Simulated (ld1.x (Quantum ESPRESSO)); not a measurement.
# A TM potential for samarium, from input to tests

Task: generate the file, and judge it by its errors in other configurations, its logarithmic derivatives, its ghosts and its cutoff.

Program: ld1.x (Quantum ESPRESSO) 7.5. Reference atom: LDA (PW92), scalar-relativistic, spherical and spin-unpolarised. All values are calculated.

15 further runs of the same task are left out: 7 that didn't finish, 8 set aside as unsound or not needed.

## (1) The design

Typed settings, in words:

| Quantity | Value |
| --- | --- |
| element | samarium (Sm, Z = 62) |
| type | norm-conserving Troullier–Martins (Kleinman–Bylander form) |
| frozen core | [Xe] |
| valence charge | 8 |
| reference configuration | 4f6 5d0 6s2 6p0 |
| partial waves | 6s (bound): rc 3.65 bohr; 6p (bound, empty): rc 4.20 bohr; 5d (bound, empty): rc 3.25 bohr; 4f (bound): rc 1.40 bohr |
| local potential | all-electron potential smoothed inside 1.80 bohr (lloc = -1) |
| core correction | Bessel-smoothed model core inside 1.25 bohr |

The outer shells as boxes (Hund's rule for the drawing; the calculation is spin-unpolarised):

```
[Xe] core
4f [↑ ][↑ ][↑ ][↑ ][↑ ][↑ ][  ]
5d [  ][  ][  ][  ][  ]
6s [↑↓]
6p [  ][  ][  ]
```

An earlier all-electron run gives the scale for the radii.

All-electron outer shells of the reference configuration (LDA (PW92), scalar-relativistic, ld1.x):

```csv
shell,level (eV),outermost node (bohr),outermost maximum (bohr)
5s,-43.39,0.69,1.27
5p,-23.32,0.74,1.43
6s,-3.72,1.70,3.62
4f,-2.67,–,0.61
5d,-1.83,0.84,2.19
6p,-1.25,2.06,4.94
```

## (2) Generation

File Sm.in:

```
 &input
   title='Sm', zed=62., rel=1, dft='PW', iswitch=3,
   config='[Xe] 4f6 5d0 6s2 6p0',
   nld=4, rlderiv=4.55, eminld=-2.0, emaxld=5.0, deld=0.02
 /
 &inputp
   pseudotype=2, tm=.true., lloc=-1, rcloc=1.80,
   nlcc=.true., new_core_ps=.true., rcore=1.25,
   file_pseudopw='Sm.UPF', file_wfcaegen='ae.wfc', file_wfcncgen='nc.wfc', file_beta='beta', file_chi='chi'
 /
4
6S  1  0   2.00   0.00  3.65  3.65  0.0
6P  2  1   0.00   0.00  4.20  4.20  0.0
5D  3  2   0.00   0.00  3.25  3.25  0.0
4F  4  3   6.00   0.00  1.40  1.40  0.0
 &test
   configts(1)='4f6 5d0 6s2 6p0'
 /
```

On the command line:

```sh
$ ld1.x < Sm.in > Sm.out
```

Output in Sm.out (without the banner and most projector matrices):

```text
     Program LD1 v.7.5
     --------------------------- All-electron run ----------------------------

     Sm
     scalar relativistic calculation

     atomic number is 62.00
     dft =PW   lsd =0 sic =0 latt =0  beta=0.20 tr2=1.0E-14
     Exchange-correlation= PW
                           (   1   4   0   0   0   0   0)
     mesh =1259 r(mesh) =  99.27220 a.u. xmin = -7.00 dx = 0.01250
     1 Ry =  13.60569312 eV, c = 137.03599908

     n l     nl                  e(Ry)          e(Ha)          e(eV)
     1 0     1S 1( 2.00)     -3427.6027     -1713.8014    -46634.9109
     2 0     2S 1( 2.00)      -560.1818      -280.0909     -7621.6614
     2 1     2P 1( 6.00)      -499.9238      -249.9619     -6801.8101
     3 0     3S 1( 2.00)      -122.6938       -61.3469     -1669.3342
     3 1     3P 1( 6.00)      -103.8567       -51.9284     -1413.0428
     4 0     4S 1( 2.00)       -24.3427       -12.1714      -331.1996
     4 1     4P 1( 6.00)       -18.1484        -9.0742      -246.9209
     3 2     3D 1(10.00)       -78.2968       -39.1484     -1065.2823
     5 0     5S 1( 2.00)        -3.1893        -1.5947       -43.3931
     5 1     5P 1( 6.00)        -1.7142        -0.8571       -23.3234
     4 2     4D 1(10.00)        -9.4573        -4.7287      -128.6736
     4 3     4F 1( 6.00)        -0.1960        -0.0980        -2.6673
     5 2     5D 1( 0.00)        -0.1347        -0.0674        -1.8328
     6 0     6S 1( 2.00)        -0.2735        -0.1368        -3.7214
     6 1     6P 1( 0.00)        -0.0922        -0.0461        -1.2550

     final scf error:  6.2E-15 reached in  29 iterations

     Etot =  -20839.994721 Ry,  -10419.997361 Ha, -283542.572859 eV

     Ekin =   22272.829290 Ry,   11136.414645 Ha,  303037.280301 eV
     Encl =  -50748.692257 Ry,  -25374.346129 Ha, -690471.133244 eV
     Eh   =    8091.892247 Ry,    4045.946123 Ha,  110095.802692 eV
     Exc  =    -456.024001 Ry,    -228.012000 Ha,   -6204.522608 eV

     normalization and overlap integrals

     s(1S/1S) =  1.000000  <r> =   0.0228  <r2> =    0.0007  r(max) =   0.0144
     s(2S/2S) =  1.000000  <r> =   0.0971  <r2> =    0.0111  r(max) =   0.0819
     s(2P/2P) =  1.000000  <r> =   0.0855  <r2> =    0.0089  r(max) =   0.0662
     s(3S/3S) =  1.000000  <r> =   0.2552  <r2> =    0.0744  r(max) =   0.2341
     s(3P/3P) =  1.000000  <r> =   0.2535  <r2> =    0.0745  r(max) =   0.2283
     s(4S/4S) =  1.000000  <r> =   0.5794  <r2> =    0.3791  r(max) =   0.5408
     s(4P/4P) =  1.000000  <r> =   0.6136  <r2> =    0.4284  r(max) =   0.5615
     s(3D/3D) =  1.000000  <r> =   0.2311  <r2> =    0.0628  r(max) =   0.1869
     s(5S/5S) =  1.000000  <r> =   1.4085  <r2> =    2.2350  r(max) =   1.2654
     s(5P/5P) =  1.000000  <r> =   1.6629  <r2> =    3.1514  r(max) =   1.4339
     s(4D/4D) =  1.000000  <r> =   0.6710  <r2> =    0.5229  r(max) =   0.5903
     s(4F/4F) =  1.000001  <r> =   1.0180  <r2> =    1.4665  r(max) =   0.6129
     s(5D/5D) =  1.000000  <r> =   3.2915  <r2> =   13.5869  r(max) =   2.1932
     s(6S/6S) =  1.000000  <r> =   4.2610  <r2> =   20.6451  r(max) =   3.6160
     s(6P/6P) =  1.000000  <r> =   5.9583  <r2> =   40.7716  r(max) =   4.9425

     ------------------------ End of All-electron run ------------------------

     --------------------- Generating NC pseudopotential ---------------------

      Generating local potential from pseudized AE potential:
      Matching radius rcloc =   1.8000

      Local pseudo, rcloc= 1.818 Estimated cut-off energy=     7.54 Ry

      Computing core charge for nlcc:

       r > 1.27 : true rho core
      Core charge pseudized with two Bessel functions
      Integrated core pseudo-charge :  14.66

      Wfc   6S  rcut= 3.661  Using Troullier-Martins method

      Wfc   6P  rcut= 4.149  Using Troullier-Martins method

      Wfc   5D  rcut= 3.231  Using Troullier-Martins method

      Wfc   4F  rcut= 1.416  Using Troullier-Martins method

     ------------------- End of pseudopotential generation -------------------

     [... the all-electron block is printed once more ...]


     Computing logarithmic derivative in   4.55687
     Computing logarithmic derivative in   4.55687
     Computing the partial wave expansion
     R is outside the sphere for l=    0 j= 0.00
     R is outside the sphere for l=    1 j= 0.00
     R is outside the sphere for l=    2 j= 0.00
     R is outside the sphere for l=    3 j= 0.00

     ---------------------- Testing the pseudopotential ----------------------

     Sm
     scalar relativistic calculation

     atomic number is 62.00   valence charge is  8.00
     dft =PW   lsd =0 sic =0 latt =0  beta=0.20 tr2=1.0E-14
     mesh =1259 r(mesh) =  99.27220 xmin = -7.00 dx = 0.01250

     n l     nl             e AE (Ry)        e PS (Ry)    De AE-PS (Ry)
     4 3     4F   1( 6.00)       -0.19604       -0.19603       -0.00001
     3 2     5D   1( 0.00)       -0.13471       -0.13471       -0.00000
     1 0     6S   1( 2.00)       -0.27352       -0.27352        0.00000
     2 1     6P   1( 0.00)       -0.09224       -0.09224       -0.00000

     eps = 7.5E-16  iter =  7

     Etot =  -20839.994721 Ry,  -10419.997361 Ha, -283542.572859 eV
     Etotps =   -60.217780 Ry,     -30.108890 Ha,    -819.304642 eV

     Ekin =     140.570668 Ry,      70.285334 Ha,    1912.561368 eV
     Encl =    -121.886908 Ry,     -60.943454 Ha,   -1658.355867 eV
     Ehrt =      39.335540 Ry,      19.667770 Ha,     535.187285 eV
     Ecxc =     -33.929425 Ry,     -16.964712 Ha,    -461.633341 eV
     (Ecc =     -20.157139 Ry,     -10.078569 Ha,    -274.251841 eV)
     Epseu=     -84.307655 Ry,     -42.153828 Ha,   -1147.064086 eV

     ---------------------- End of pseudopotential test ----------------------
```

It took 2.9 s on 1 thread of Intel Xeon 6975P-C, shared host. This counts the later configuration tests of the new file too.

Partial waves on a coarse radial grid (AE all-electron, PS pseudo):

```
r (bohr)    5d AE   5d PS
   0.210   0.0976  0.0032
   0.420  -0.1996  0.0243
   0.630  -0.1832  0.0748
   0.840   0.0031  0.1555
   1.050   0.1974  0.2564
   1.260   0.3488  0.3605
   1.470   0.4522  0.4509
   1.680   0.5160  0.5167
   1.890   0.5506  0.5551
   2.100   0.5645  0.5699
   2.310   0.5644  0.5683
   2.520   0.5549  0.5567
   2.730   0.5395  0.5400
   2.940   0.5204  0.5204
   3.150   0.4991  0.4991
   3.360   0.4768  0.4768
   3.570   0.4539  0.4539
   3.780   0.4310  0.4310
   3.990   0.4082  0.4082
   4.200   0.3859  0.3859
   4.410   0.3641  0.3641
   4.620   0.3430  0.3430
   4.830   0.3226  0.3226
   5.040   0.3029  0.3029
   5.250   0.2840  0.2840
   5.460   0.2660  0.2660
```

(Part 1 of 2 ends here.)
